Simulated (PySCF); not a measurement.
# C₅H₂ClFOS: runs on many settings, part 2 of 2

PySCF 2.14.0. Atoms count from 0.

### Step 6. J couplings: BLYP/def2-SVP

The job: settings as JSON, then the geometry in Å.

```
{"job": {"kind": "j", "xc": "BLYP", "basis": "def2-SVP", "scf": {"level_shift": 0.2}, "grid": 3}, "charge": 0, "multiplicity": 1}
F     -1.759256     1.896444     0.236889
C     -0.943466     0.847692     0.107553
C     -1.489028    -0.381838    -0.015363
O     -0.748029    -1.491727    -0.150105
C      0.587247    -1.356132    -0.161675
C      1.220163    -0.166011    -0.044324
Cl     2.930306    -0.109784    -0.071370
C      0.481894     1.072165     0.105288
S      1.174989     2.553173     0.255422
H     -2.552893    -0.564268    -0.014159
H      1.103498    -2.297042    -0.274119
```

Level: BLYP/def2-SVP indirect spin-spin coupling, non-relativistic, gas phase.

Output:

```text
final grid: 156312 points
cycle   1  E = -1224.3093923308  dE =  1.619e+00  |g| = 8.446e-01  |ddm| = 4.225e+00
cycle   2  E = -1224.0724986276  dE =  2.369e-01  |g| = 1.410e+00  |ddm| = 2.932e+00
cycle   3  E = -1224.4396536339  dE = -3.672e-01  |g| = 4.385e-01  |ddm| = 1.122e+00
cycle   4  E = -1224.4978724817  dE = -5.822e-02  |g| = 1.461e-01  |ddm| = 6.523e-01
cycle   5  E = -1224.5032507910  dE = -5.378e-03  |g| = 3.110e-02  |ddm| = 1.924e-01
cycle   6  E = -1224.5036156113  dE = -3.648e-04  |g| = 1.715e-02  |ddm| = 6.596e-02
cycle   7  E = -1224.5036805881  dE = -6.498e-05  |g| = 8.351e-03  |ddm| = 2.959e-02
cycle   8  E = -1224.5036959616  dE = -1.537e-05  |g| = 3.925e-03  |ddm| = 1.350e-02
cycle   9  E = -1224.5036999498  dE = -3.988e-06  |g| = 1.403e-03  |ddm| = 5.997e-03
cycle  10  E = -1224.5037005570  dE = -6.073e-07  |g| = 4.052e-04  |ddm| = 2.544e-03
cycle  11  E = -1224.5037006224  dE = -6.537e-08  |g| = 1.191e-04  |ddm| = 8.523e-04
cycle  12  E = -1224.5037006280  dE = -5.550e-09  |g| = 4.854e-05  |ddm| = 2.345e-04
cycle  13  E = -1224.5037006287  dE = -7.808e-10  |g| = 2.239e-05  |ddm| = 8.871e-05
level shift removed, Fock matrix diagonalised once more
converged SCF energy = -1224.5037006287

Indirect spin-spin couplings (Hz)
  i      j    bonds     total        FC       PSO       DSO        SD
  0 F    1 C    1   -456.725  -448.845   -11.066     1.132     2.054
  0 F    2 C    2     99.393   102.515   -10.788    -0.014     7.679
  0 F    3 O    3     13.313     5.570     8.496     0.182    -0.935
  0 F    4 C    4      0.973     0.158    -0.093    -0.281     1.188
  0 F    5 C    3      0.317    -3.824     2.800    -0.206     1.547
  0 F    7 C    2     52.755    61.554    -9.834     0.119     0.917
  0 F    8 S    3     -2.155     1.535    -3.315     0.012    -0.387
  0 F    9 H    3      1.820     3.224    -0.793     0.042    -0.653
  1 C    9 H    2      1.116     2.401    -1.107    -0.179         -
  1 C   10 H    4     -1.159    -0.994     0.180    -0.345         -
  2 C    9 H    1    265.520   264.688    -0.367     1.199         -
  2 C   10 H    3      8.163     8.550     0.204    -0.591         -
  3 O    9 H    2    -24.833   -25.330     0.398     0.099         -
  3 O   10 H    2    -26.323   -26.912     0.506     0.083         -
  4 C    9 H    3      7.827     8.220     0.201    -0.594         -
  4 C   10 H    1    267.807   266.965    -0.373     1.215         -
  5 C    9 H    4     -1.057    -0.898     0.201    -0.360         -
  5 C   10 H    2      2.307     3.404    -0.952    -0.145         -
  7 C    9 H    3      4.116     4.181     0.308    -0.373         -
  7 C   10 H    3      4.907     4.994     0.265    -0.352         -
  8 S   10 H    4     -0.223    -0.096    -0.028    -0.099         -
  9 H   10 H    4     -0.614    -0.019     1.408    -2.002         -
```

Run time: 27 s. Hardware: 1 thread of Intel Xeon Platinum 8488C, shared host; peak memory 0.62 GiB.

The basis is not made for couplings: without tight functions at the nuclei these values are rough.

A choice of the couplings up to four bonds, sorted by the number of bonds; isotopes 13C, 19F, 1H, 17O, 33S:

| pair | bonds | J (Hz) | Fermi contact (Hz) | dihedral (°) |
| --- | --- | --- | --- | --- |
| F0–C1 | 1 | -456.7 | -448.8 | – |
| C4–H10 | 1 | 267.8 | 267.0 | – |
| C2–H9 | 1 | 265.5 | 264.7 | – |
| F0–C2 | 2 | 99.4 | 102.5 | – |
| F0–C7 | 2 | 52.8 | 61.6 | – |
| O3–H10 | 2 | -26.3 | -26.9 | – |
| O3–H9 | 2 | -24.8 | -25.3 | – |
| C5–H10 | 2 | 2.3 | 3.4 | – |
| C1–H9 | 2 | 1.1 | 2.4 | – |
| F0–O3 | 3 | 13.3 | 5.6 | 180 |
| C2–H10 | 3 | 8.2 | 8.6 | -180 |
| C4–H9 | 3 | 7.8 | 8.2 | -180 |
| C7–H10 | 3 | 4.9 | 5.0 | -180 |
| C7–H9 | 3 | 4.1 | 4.2 | 180 |
| F0–S8 | 3 | -2.2 | 1.5 | 0 |
| F0–H9 | 3 | 1.8 | 3.2 | 0 |
| C1–H10 | 4 | -1.2 | -1.0 | – |
| C5–H9 | 4 | -1.1 | -0.9 | – |

The spin-dipole term was solved for some atoms only; pairs without it lack that part.

The response was solved for the nuclei of F, H alone, so couplings that need other nuclei can be missing.

Quadrupole couplings from the field gradients of the same density:

| atom | isotope | eQq/h (MHz) | η |
| --- | --- | --- | --- |
| Cl6 | 35Cl | -71.1 | 0.14 |
| S8 | 33S | 42.1 | 0.18 |
| O3 | 17O | -8.642 | 0.10 |

Shifts (PBE0/pcSseg-1, scaled to CDCl3) and these couplings together give the proton spectrum at 300 MHz below. Couplings to quadrupolar nuclei are left out.

1H NMR δ 7.58 (s, 1H), 7.50 (d, J = 1.8 Hz, 1H).

### Step 7. Comparing the runs: electronic excitations

Excitations and ground-state properties, with basis size and wall time:

| run | lowest singlet (eV) | brightest (eV) | f | gap (eV) | α (Å³) | μ (D) | functions | time |
| --- | --- | --- | --- | --- | --- | --- | --- | --- |
| PBE0/def2-SVPD | 2.31 | 4.20 | 0.300 | 3.79 | 15.01 | 4.89 | 216 | 38 s |
| LC-wPBE/def2-SVPD | 2.53 | 4.30 | 0.395 | 8.44 | 14.74 | 5.00 | 216 | 52 s |

### Step 8. Summary of results

The summary covers parts 1 to 2.

| quantity | value |
| --- | --- |
| 13C shifts against TMS (PBE0/pcSseg-1) | 194.0, 171.0, 151.1, 149.8, 140.6 ppm |
| 1H shifts against TMS (PBE0/pcSseg-1) | 7.93, 7.85 ppm |
| 19F shifts against CFCl3 (PBE0/pcSseg-1) | -138.0 ppm |
| 17O shifts against H2O (PBE0/pcSseg-1) | 220.6 ppm |
| 35Cl shifts against HCl (PBE0/pcSseg-1) | 202 ppm |
| 33S shifts against CS2 (PBE0/pcSseg-1) | 711 ppm |
| surface potential, least and greatest | -1.33 V and 1.82 V |
| lowest singlet (PBE0/def2-SVPD) | 2.31 eV (538 nm), f = 0.000 |
| brightest single state of those computed | state 3, 4.20 eV, f = 0.300 |
| lowest triplet | 1.92 eV |
| largest coupling of the table (BLYP/def2-SVP) | 1J(F,C) F0–C1, -456.7 Hz |
| range of the lowest singlet | 2.31 to 2.53 eV |

What this shows: Single values in the summary come from the first run of each kind that ended normally (PBE0/pcSseg-1; PBE0/def2-SVPD; BLYP/def2-SVP), which need not be the best level. At PBE0/pcSseg-1: The widest tensor belongs to S8: span 2277 ppm, with a paramagnetic part of -1262 ppm. By nearest atom (PBE0/pcSseg-1), the HOMO sits on S8 85 % and the LUMO on S8 30 %; C7 23 %. The lowest singlet, at 2.31 eV, is HOMO→LUMO 0.99 and is dark; of the 6 states computed, the strongest absorption comes from state 3 at 4.20 eV. The lowest triplet lies 0.38 eV below the lowest singlet (triplets in Tamm-Dancoff, singlets in full TDDFT). In the run at BLYP/def2-SVP, the largest coupling of the table is F0–C1, -456.7 Hz, of which the Fermi-contact term gives -448.8 Hz. The lowest singlet runs from 2.31 eV (PBE0/def2-SVPD) to 2.53 eV (LC-wPBE/def2-SVPD), while the orbital gap spans 3.79 to 8.44 eV: the excitation energy moves far less from run to run than the orbital gap does. The lowest state need not be the same one in every run. The runs solved for a few states only, so the brightest column depends on that window. Couplings from bases without tight functions are rough.
